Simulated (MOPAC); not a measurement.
**CH4MgOS (SMILES C[S][Mg][OH]): PM6-ORG**

Aim: the adiabatic ionisation energy of CH4MgOS at PM6-ORG, from 2 runs. 

The results are computed with MOPAC 23.2.5.

4 further runs of the same task are left out: 4 set aside as unsound or not needed.

### Step 1. The molecule

CH4MgOS: 8 atoms, total charge 0, spin state singlet. As SMILES, `C[S][Mg][OH]`. All atoms were displaced at random from a relaxed shape. The run starts from this shape.

Bond lengths: C1–S2 1.835 Å, S2–Mg3 2.304 Å, Mg3–O4 1.743 Å, C1–H5 1.085 Å, C1–H6 1.070 Å, C1–H7 1.079 Å, O4–H8 0.947 Å. Angles: C1–S2–Mg3 103.1°, S2–Mg3–O4 178.5°, S2–C1–H5 105.4°, S2–C1–H6 110.5°, S2–C1–H7 111.4°, Mg3–O4–H8 163.3°, H5–C1–H6 109.1°, H5–C1–H7 108.8°, H6–C1–H7 111.4°.

### Step 2. A structure relaxation at PM6-ORG

input.mop

```
EF CYCLES=300 SINGLET BONDS GNORM=0.01 DISP MULLIK PM6-ORG AUX(PRECISION=9) THREADS=1
optimise of CH4MgOS

C 0.162747 1 1.701626 1 -0.392584 1
S 1.376923 1 0.569580 1 0.390329 1
Mg 0.256975 1 -1.443002 1 0.438677 1
O -0.612950 1 -2.953486 1 0.438989 1
H 0.653668 1 2.667943 1 -0.431754 1
H -0.059408 1 1.382201 1 -1.388929 1
H -0.732849 1 1.790692 1 0.201993 1
H -0.977253 1 -3.790486 1 0.691757 1
```

Run with:

```
mopac input.mop
```

input.out:

```text
MOPAC v23.2.5
PM6-ORG CALCULATION RESULTS

 *  PM6-ORG    - The PM6-ORG Hamiltonian to be used
 *  SINGLET    - SPIN STATE DEFINED AS A SINGLET
 *  EF         - USE EF ROUTINE FOR MINIMUM SEARCH
 *  THREADS=1  - MULTI-THREADING NOT USED
 *  CYCLES=    - DO A MAXIMUM OF 300 STEPS
 *  GNORM      - EXIT WHEN GRADIENT NORM DROPS BELOW 0.010
 *  AUX        - OUTPUT AUXILIARY INFORMATION
 *  DISP       - PRINT DISPERSION AND HYDROGEN BOND ENERGIES
 *  BONDS      - FINAL BOND-ORDER MATRIX TO BE PRINTED
 *  MULLIK     - THE MULLIKEN ANALYSIS TO BE PERFORMED
EF CYCLES=300 SINGLET BONDS GNORM=0.01 DISP MULLIK PM6-ORG AUX(PRECISION=9) THREADS=1
 optimise of CH4MgOS

   ATOM   CHEMICAL          X               Y               Z
  NUMBER   SYMBOL      (ANGSTROMS)     (ANGSTROMS)     (ANGSTROMS)

     1       C          0.16274700  *   1.70162600  *  -0.39258400  *
     2       S          1.37692300  *   0.56958000  *   0.39032900  *
     3      Mg          0.25697500  *  -1.44300200  *   0.43867700  *
     4       O         -0.61295000  *  -2.95348600  *   0.43898900  *
     5       H          0.65366800  *   2.66794300  *  -0.43175400  *
     6       H         -0.05940800  *   1.38220100  *  -1.38892900  *
     7       H         -0.73284900  *   1.79069200  *   0.20199300  *
     8       H         -0.97725300  *  -3.79048600  *   0.69175700  *

          CARTESIAN COORDINATES

    NO.       ATOM           X           Y           Z

     1         C          0.1627      1.7016     -0.3926
     2         S          1.3769      0.5696      0.3903
     3        Mg          0.2570     -1.4430      0.4387
     4         O         -0.6130     -2.9535      0.4390
     5         H          0.6537      2.6679     -0.4318
     6         H         -0.0594      1.3822     -1.3889
     7         H         -0.7328      1.7907      0.2020
     8         H         -0.9773     -3.7905      0.6918

           Empirical Formula: C H4 O S Mg  =     8 atoms

      MOLECULAR POINT GROUP   :   C1

 SINGLET STATE CALCULATION

      RHF CALCULATION, NO. OF DOUBLY OCCUPIED LEVELS = 11

          Geometry optimization using EF

          DIAGONAL MATRIX USED AS START HESSIAN

 CYCLE:     1 TIME:   0.008 TIME LEFT:  2.00D  GRAD.:    92.299 HEAT: -67.20567
 CYCLE:     2 TIME:   0.004 TIME LEFT:  2.00D  GRAD.:   114.124 HEAT: -68.40501
 CYCLE:     3 TIME:   0.004 TIME LEFT:  2.00D  GRAD.:    38.315 HEAT: -71.93780
 CYCLE:     4 TIME:   0.004 TIME LEFT:  2.00D  GRAD.:    19.005 HEAT: -72.52870
 CYCLE:     5 TIME:   0.008 TIME LEFT:  2.00D  GRAD.:     9.976 HEAT: -72.63393
 CYCLE:     6 TIME:   0.000 TIME LEFT:  2.00D  GRAD.:     8.952 HEAT: -72.68756
 CYCLE:     7 TIME:   0.004 TIME LEFT:  2.00D  GRAD.:     3.891 HEAT: -72.74197
 CYCLE:     8 TIME:   0.004 TIME LEFT:  2.00D  GRAD.:     4.894 HEAT: -72.76911
 CYCLE:     9 TIME:   0.004 TIME LEFT:  2.00D  GRAD.:     3.286 HEAT: -72.78292
 CYCLE:    10 TIME:   0.004 TIME LEFT:  2.00D  GRAD.:     2.195 HEAT: -72.79284
 CYCLE:    11 TIME:   0.000 TIME LEFT:  2.00D  GRAD.:     2.013 HEAT: -72.80957
 CYCLE:    12 TIME:   0.004 TIME LEFT:  2.00D  GRAD.:     1.275 HEAT: -72.81316
 CYCLE:    13 TIME:   0.004 TIME LEFT:  2.00D  GRAD.:     0.810 HEAT: -72.81636
 CYCLE:    14 TIME:   0.004 TIME LEFT:  2.00D  GRAD.:     0.594 HEAT: -72.81800
 CYCLE:    15 TIME:   0.000 TIME LEFT:  2.00D  GRAD.:     0.522 HEAT: -72.81893
 CYCLE:    16 TIME:   0.016 TIME LEFT:  2.00D  GRAD.:     0.496 HEAT: -72.81987
 CYCLE:    17 TIME:   0.004 TIME LEFT:  2.00D  GRAD.:     0.367 HEAT: -72.82012
 CYCLE:    18 TIME:   0.000 TIME LEFT:  2.00D  GRAD.:     0.214 HEAT: -72.82013
 CYCLE:    19 TIME:   0.004 TIME LEFT:  2.00D  GRAD.:     0.148 HEAT: -72.82014
 CYCLE:    20 TIME:   0.004 TIME LEFT:  2.00D  GRAD.:     0.147 HEAT: -72.82021
 CYCLE:    21 TIME:   0.004 TIME LEFT:  2.00D  GRAD.:     0.160 HEAT: -72.82030
 CYCLE:    22 TIME:   0.004 TIME LEFT:  2.00D  GRAD.:     0.177 HEAT: -72.82041
 CYCLE:    23 TIME:   0.000 TIME LEFT:  2.00D  GRAD.:     0.208 HEAT: -72.82054
 CYCLE:    24 TIME:   0.004 TIME LEFT:  2.00D  GRAD.:     0.271 HEAT: -72.82069
 CYCLE:    25 TIME:   0.004 TIME LEFT:  2.00D  GRAD.:     0.257 HEAT: -72.82072
 CYCLE:    26 TIME:   0.004 TIME LEFT:  2.00D  GRAD.:     0.225 HEAT: -72.82058
 CYCLE:    27 TIME:   0.004 TIME LEFT:  2.00D  GRAD.:     0.190 HEAT: -72.82063
 CYCLE:    28 TIME:   0.000 TIME LEFT:  2.00D  GRAD.:     0.151 HEAT: -72.82067
 CYCLE:    29 TIME:   0.004 TIME LEFT:  2.00D  GRAD.:     0.121 HEAT: -72.82074
 CYCLE:    30 TIME:   0.004 TIME LEFT:  2.00D  GRAD.:     0.110 HEAT: -72.82082
 CYCLE:    31 TIME:   0.004 TIME LEFT:  2.00D  GRAD.:     0.106 HEAT: -72.82088
 CYCLE:    32 TIME:   0.004 TIME LEFT:  2.00D  GRAD.:     0.208 HEAT: -72.82120
 CYCLE:    33 TIME:   0.000 TIME LEFT:  2.00D  GRAD.:     0.142 HEAT: -72.82118
 CYCLE:    34 TIME:   0.004 TIME LEFT:  2.00D  GRAD.:     0.080 HEAT: -72.82113
 CYCLE:    35 TIME:   0.004 TIME LEFT:  2.00D  GRAD.:     0.085 HEAT: -72.82119
 CYCLE:    36 TIME:   0.004 TIME LEFT:  2.00D  GRAD.:     0.170 HEAT: -72.82104
 CYCLE:    37 TIME:   0.000 TIME LEFT:  2.00D  GRAD.:     0.092 HEAT: -72.82125
 CYCLE:    38 TIME:   0.004 TIME LEFT:  2.00D  GRAD.:     0.051 HEAT: -72.82120
 CYCLE:    39 TIME:   0.008 TIME LEFT:  2.00D  GRAD.:     0.061 HEAT: -72.82127
 CYCLE:    40 TIME:   0.000 TIME LEFT:  2.00D  GRAD.:     0.114 HEAT: -72.82109
 CYCLE:    41 TIME:   0.004 TIME LEFT:  2.00D  GRAD.:     0.060 HEAT: -72.82126
 CYCLE:    42 TIME:   0.004 TIME LEFT:  2.00D  GRAD.:     0.040 HEAT: -72.82120
 CYCLE:    43 TIME:   0.004 TIME LEFT:  2.00D  GRAD.:     0.035 HEAT: -72.82128
 CYCLE:    44 TIME:   0.004 TIME LEFT:  2.00D  GRAD.:     0.049 HEAT: -72.82125
 CYCLE:    45 TIME:   0.000 TIME LEFT:  2.00D  GRAD.:     0.036 HEAT: -72.82127
 CYCLE:    46 TIME:   0.004 TIME LEFT:  2.00D  GRAD.:     0.026 HEAT: -72.82129
 CYCLE:    47 TIME:   0.004 TIME LEFT:  2.00D  GRAD.:     0.017 HEAT: -72.82128
 CYCLE:    48 TIME:   0.004 TIME LEFT:  2.00D  GRAD.:     0.017 HEAT: -72.82128
 CYCLE:    49 TIME:   0.004 TIME LEFT:  2.00D  GRAD.:     0.015 HEAT: -72.82128
 CYCLE:    50 TIME:   0.000 TIME LEFT:  2.00D  GRAD.:     0.012 HEAT: -72.82127
 CYCLE:    51 TIME:   0.004 TIME LEFT:  2.00D  GRAD.:     0.012 HEAT: -72.82128
 CYCLE:    52 TIME:   0.004 TIME LEFT:  2.00D  GRAD.:     0.012 HEAT: -72.82128
 CYCLE:    53 TIME:   0.004 TIME LEFT:  2.00D  GRAD.:     0.012 HEAT: -72.82128
 CYCLE:    54 TIME:   0.004 TIME LEFT:  2.00D  GRAD.:     0.013 HEAT: -72.82128

 HEAT OF FORMATION IS ESSENTIALLY STATIONARY

 -------------------------------------------------------------------------------
 EF CYCLES=300 SINGLET BONDS GNORM=0.01 DISP MULLIK PM6-ORG AUX(PRECISION=9) THREADS=1
 optimise of CH4MgOS

     GEOMETRY OPTIMISED USING EIGENVECTOR FOLLOWING (EF).
     SCF FIELD WAS ACHIEVED

                              PM6-ORG CALCULATION

          FINAL HEAT OF FORMATION =        -72.82128 KCAL/MOL =    -304.68425 KJ/MOL

          TOTAL ENERGY            =     -15548.76465 KCAL/MOL = ELECTRONIC ENERGY + CORE-CORE REPULSION
          ENERGY OF ATOMS         =      15481.62697 KCAL/MOL
                              SUM =        -67.13768 KCAL/MOL
          DISPERSION ENERGY       =        -11.00882 KCAL/MOL
          H - H CORRECTION ENERGY =          5.32521 KCAL/MOL
                              SUM =        -72.82128 KCAL/MOL = FINAL HEAT OF FORMATION

          TOTAL ENERGY            =       -674.25825 EV
          ELECTRONIC ENERGY       =      -1625.96973 EV
          CORE-CORE REPULSION     =        951.71148 EV
          COSMO AREA              =        121.79 SQUARE ANGSTROMS
          COSMO VOLUME            =        104.30 CUBIC ANGSTROMS

          GRADIENT NORM           =          0.01270          =       0.00449 PER ATOM
          IONIZATION POTENTIAL    =          7.880990 EV
          HOMO LUMO ENERGIES (EV) =         -7.881 -0.358
          NO. OF FILLED LEVELS    =         11
          MOLECULAR WEIGHT        =         88.4070         POINT GROUP:  Cs

          MOLECULAR DIMENSIONS (Angstroms)

            Atom       Atom       Distance
            H     8    H     5     6.69697
            S     2    H     7     2.34646
            H     6    S     2     1.65874

          SCF CALCULATIONS        =         58

          WALL-CLOCK TIME         =      0.199 SECONDS
          COMPUTATION TIME        =      0.143 SECONDS

   ATOM   CHEMICAL          X               Y               Z
  NUMBER   SYMBOL      (ANGSTROMS)     (ANGSTROMS)     (ANGSTROMS)

     1       C          0.17599401  *   1.70948788  *  -0.39171565  *
     2       S          1.38832729  *   0.60021567  *   0.38339380  *
     3      Mg          0.21989049  *  -1.50221866  *   0.44530037  *
     4       O         -0.58410877  *  -2.94899231  *   0.48835593  *
     5       H          0.64276778  *   2.69841275  *  -0.44585613  *
     6       H         -0.06401276  *   1.37120632  *  -1.40362654  *
     7       H         -0.73124945  *   1.77470579  *   0.21547320  *
     8       H         -1.00619720  *  -3.72100893  *   0.51397910  *

                             CARTESIAN COORDINATES

   1    C        0.175994006     1.709487879    -0.391715647
   2    S        1.388327286     0.600215669     0.383393803
   3   Mg        0.219890489    -1.502218659     0.445300373
   4    O       -0.584108774    -2.948992310     0.488355934
   5    H        0.642767784     2.698412748    -0.445856130
   6    H       -0.064012765     1.371206317    -1.403626544
   7    H       -0.731249452     1.774705794     0.215473196
   8    H       -1.006197202    -3.721008934     0.513979104

           Empirical Formula: C H4 O S Mg  =     8 atoms

      MOLECULAR POINT GROUP   :   Cs

                  EIGENVALUES
 -39.26274 -31.89522 -21.74858 -16.15469 -14.73683 -14.70541 -11.99204 -11.12918
 -11.05471  -8.65177  -7.88099  -0.35766  -0.08380   0.79297   1.05179   1.73509
   2.02725   2.03311   2.18385   2.25431   3.86175   6.10100   6.56280   6.60283
   7.51237

              NET ATOMIC CHARGES AND DIPOLE CONTRIBUTIONS

  ATOM NO.   TYPE          CHARGE      No. of ELECS.   s-Pop       p-Pop       d-Pop
    1          C          -0.049705        4.0497     0.98391     3.06579
    2          S          -0.479903        6.4799     1.92447     4.49525     0.06018
    3         Mg           0.805222        1.1948     0.31922     0.87556
    4          O          -0.780931        6.7809     1.74107     5.03987
    5          H           0.059829        0.9402     0.94017
    6          H           0.047237        0.9528     0.95276
    7          H           0.047097        0.9529     0.95290
    8          H           0.351154        0.6488     0.64885
 DIPOLE           X         Y         Z       TOTAL
 POINT-CHG.    -1.893    -1.328    -0.431     2.352
 HYBRID        -0.968    -1.504    -0.009     1.789
 SUM           -2.861    -2.832    -0.440     4.050

          ATOMIC ORBITAL ELECTRON POPULATIONS

     Atom    s        px        py        pz      x^2-y^2     xz        z^2       yz        xy
    1  C   0.98391   1.00577   1.02332   1.03670
    2  S   1.92447   1.40504   1.32539   1.76483   0.00785   0.01231   0.00604   0.01017   0.02381
    3 Mg   0.31922   0.24600   0.42021   0.20936
    4  O   1.74107   1.72866   1.45745   1.85375
    5  H   0.94017
    6  H   0.95276
    7  H   0.95290
    8  H   0.64885

          BONDING CONTRIBUTION OF EACH M.O.

  0.9522  0.6568  1.8215  1.7001  1.9185  1.9321  1.8757  0.5525  0.6173  1.2654
  0.3180 -0.6451 -0.7802 -1.4239 -0.5410 -0.8575 -0.0457 -0.0266 -0.0110 -0.1511
 -1.4587 -1.9538 -2.0019 -2.0013 -1.7126

            (VALENCIES)   BOND ORDERS

     1  C     (3.980)     2  S 0.999     6  H 0.989     7  H 0.989     5  H 0.986     3 Mg 0.015

     2  S     (1.954)     1  C 0.999     3 Mg 0.916     4  O 0.020

     3 Mg     (1.938)     4  O 0.985     2  S 0.916     8  H 0.015     1  C 0.015

     4  O     (1.869)     3 Mg 0.985     8  H 0.861     2  S 0.020

     5  H     (0.996)     1  C 0.986

     6  H     (0.998)     1  C 0.989

     7  H     (0.998)     1  C 0.989

     8  H     (0.877)     4  O 0.861     3 Mg 0.015

           MULLIKEN POPULATION ANALYSIS

        MULLIKEN POPULATIONS AND CHARGES

      NO.  ATOM   POPULATION      CHARGE
        1    C     4.053349     -0.053349
        2    S     6.684520     -0.684520
        3   Mg     0.985320      1.014680
        4    O     6.846233     -0.846233
        5    H     0.923939      0.076061
        6    H     0.940502      0.059498
        7    H     0.940747      0.059253
        8    H     0.625389      0.374611

          Chemical-Potential Equalization

          Energy                    =                  NaN   kcal/mol
          Pot(1)                    =                  NaN   eV
          Dipole correction(1)      =                  NaN   au

 *                    *
 * JOB ENDED NORMALLY *
 *                    *

 TOTAL JOB TIME:             0.20 SECONDS

 == MOPAC DONE ==
```

It took 0.24 s on 1 thread of Intel Xeon Platinum 8259CL at 2.50GHz (Skylake/Cascade Lake), shared host.

Steps, from the record of the run:

```csv
step,energy from the first frame kept (eV),largest force (eV/Å)
0,0.0000,2.7087
3,-0.2308,0.5060
6,-0.2401,0.0985
9,-0.2423,0.0395
12,-0.2433,0.0207
15,-0.2435,0.0119
18,-0.2435,0.0036
21,-0.2435,0.0042
24,-0.2435,0.0068
27,-0.2435,0.0031
30,-0.2435,0.0029
33,-0.2435,0.0017
36,-0.2435,0.0022
39,-0.2435,0.0030
42,-0.2435,0.0008
45,-0.2435,0.0006
48,-0.2435,0.0005
51,-0.2435,0.0004
53,-0.2435,0.0004
```

After the run. Bond lengths: C1–S2 1.817 Å, S2–Mg3 2.406 Å, Mg3–O4 1.656 Å, C1–H5 1.095 Å, C1–H6 1.094 Å, C1–H7 1.094 Å, O4–H8 0.880 Å. Angles: C1–S2–Mg3 102.7°, S2–Mg3–O4 180.0°, S2–C1–H5 106.7°, S2–C1–H6 110.6°, S2–C1–H7 110.7°, Mg3–O4–H8 179.6°, H5–C1–H6 109.1°, H5–C1–H7 109.1°, H6–C1–H7 110.5°.

(Part 1 of 2 ends here.)
